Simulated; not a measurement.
# ZrO2: the band gap up the ladder of functionals

An exercise on one series of results from a longer session: the logs are not shown, and one member is left open.

Code: an electronic-structure code. PAW datasets, plane waves. No spin polarisation and no zero-point or thermal motion.

### The cell

The cell was relaxed beforehand with r2SCAN.

Space group P4_2/mnm (No. 136), tetragonal; a = 4.868 Å, c = 3.257 Å in the conventional setting, 12.86 Å³ an atom. Near Zr stand 6 O at 2.10–2.11 Å; near O stand 3 Zr at 2.10–2.11 Å.

As a file:

Space group P4_2/mnm (No. 136). a = 4.868 Å, b = 4.868 Å, c = 3.257 Å, α = 90.00°, β = 90.00°, γ = 90.00°
| atom | site | symmetry | x | y | z |
| --- | --- | --- | --- | --- | --- |
| Zr | 2a | m.mm | 0.0000 | 0.0000 | 0.0000 |
| O | 4g | m.2m | 0.6942 | 0.3058 | 0.0000 |

The first run:

The input, input.yaml:

```yaml
crystal:
  lattice:
    - [4.8677749755, 0.0, 0.0]
    - [0.0, 4.8677749755, 0.0]
    - [0.0, 0.0, 3.2571944882]
  atoms:
    - { symbol: Zr, position: [0.0, 0.0, 0.0] }
    - { symbol: Zr, position: [0.5, 0.5, 0.5] }
    - { symbol: O, position: [0.6942328661, 0.3057671339, 0.0] }
    - { symbol: O, position: [0.1942328661, 0.1942328661, 0.5] }
    - { symbol: O, position: [0.8057671339, 0.8057671339, 0.5] }
    - { symbol: O, position: [0.3057671339, 0.6942328661, 0.0] }
kpoints:
  mp_grid: { grid: [6, 6, 8] }
  band_path:
    path:
      - [[0.0, 0.0, 0.0], [-3.497112593912e-51, 0.5, 0.0], [0.5, 0.5, 0.0], [0.0, 0.0, 0.0], [0.0, 0.0, 0.5], [-3.497112593912e-51, 0.5, 0.5], [0.5, 0.5, 0.5], [0.0, 0.0, 0.5]]
      - [[-3.497112593912e-51, 0.5, 0.0], [-3.497112593912e-51, 0.5, 0.5]]
      - [[0.5, 0.5, 0.0], [0.5, 0.5, 0.5]]
    npoints: 10
hamiltonian:
  xc: pbe
scf:
  occupations: { method: fermi_dirac, width: 0.02 }
  n_extra_bands: 5
output:
  forces: true
  stress: true
  eigenvalues: true
  write_density: true
  write_potential: true
  elf: true
  volumetric_format: npy
```

Run with:

```console
$ dft run input.yaml --threads 4 --pin off --max-ram 5529MiB --backend cpu --events-out ev --progress --plain --runs-dir out
```

Among the steps run: PBE bands along the symmetry lines; Single point with r2SCAN; HSE06; PBE+SOC at the same geometry; PBE0; Single point with LDA; DDH-PBE0; Single point with r2SCANh.

One of the session's tables, all rows but one given; the rest of the session is left out.

| level | gap (eV) |
| --- | --- |
| PBE | 3.62 |
| r2SCAN | 4.13 |
| HSE06 | 5.21 |
| PBE+SOC | ? |
| PBE0 | 5.98 |
| LDA | 3.50 |
| DDH-PBE0 | 5.46 |
| r2SCANh | 5.01 |

Q: Estimate the row for PBE+SOC from the others.

As computed: gap (eV): 3.61. In the column «gap (eV)» it lies between LDA (3.50) and PBE (3.62).

Meshes: PBE 6×6×8, r2SCAN 6×6×8, HSE06 4×4×4, PBE+SOC 6×6×8, PBE0 4×4×4, LDA 6×6×8, DDH-PBE0 4×4×4, r2SCANh 4×4×4

LDA gives the least gap, 3.50 eV, and PBE0 the largest, 5.98 eV. Against HSE06, PBE is short by 1.59 eV, at 69 % of it, and r2SCAN 79 %. PBE0 lies 0.77 eV above HSE06, which differs from it by screening the long-range exchange. The levels disagree on whether the gap is direct.

Limits of these values: Warnings in the runs' records: stress exchange threshold loose, stress scf threshold loose.

Run times: 8 timed runs behind this (inputs of 6 atoms) took 2.2 to 59 s of wall time each (median 29 s), on 4 threads of Arm Neoverse V1. Of these: LDA single point, 2.2 s; PBE band structure, 3.2 s; r2SCAN single point, 4.6 s; HSE06 single point, 41 s; PBE0 single point, 42 s; r2SCANh single point, 55 s. Each time covers all that its run computed. The hosts were shared, and the program was a development build.
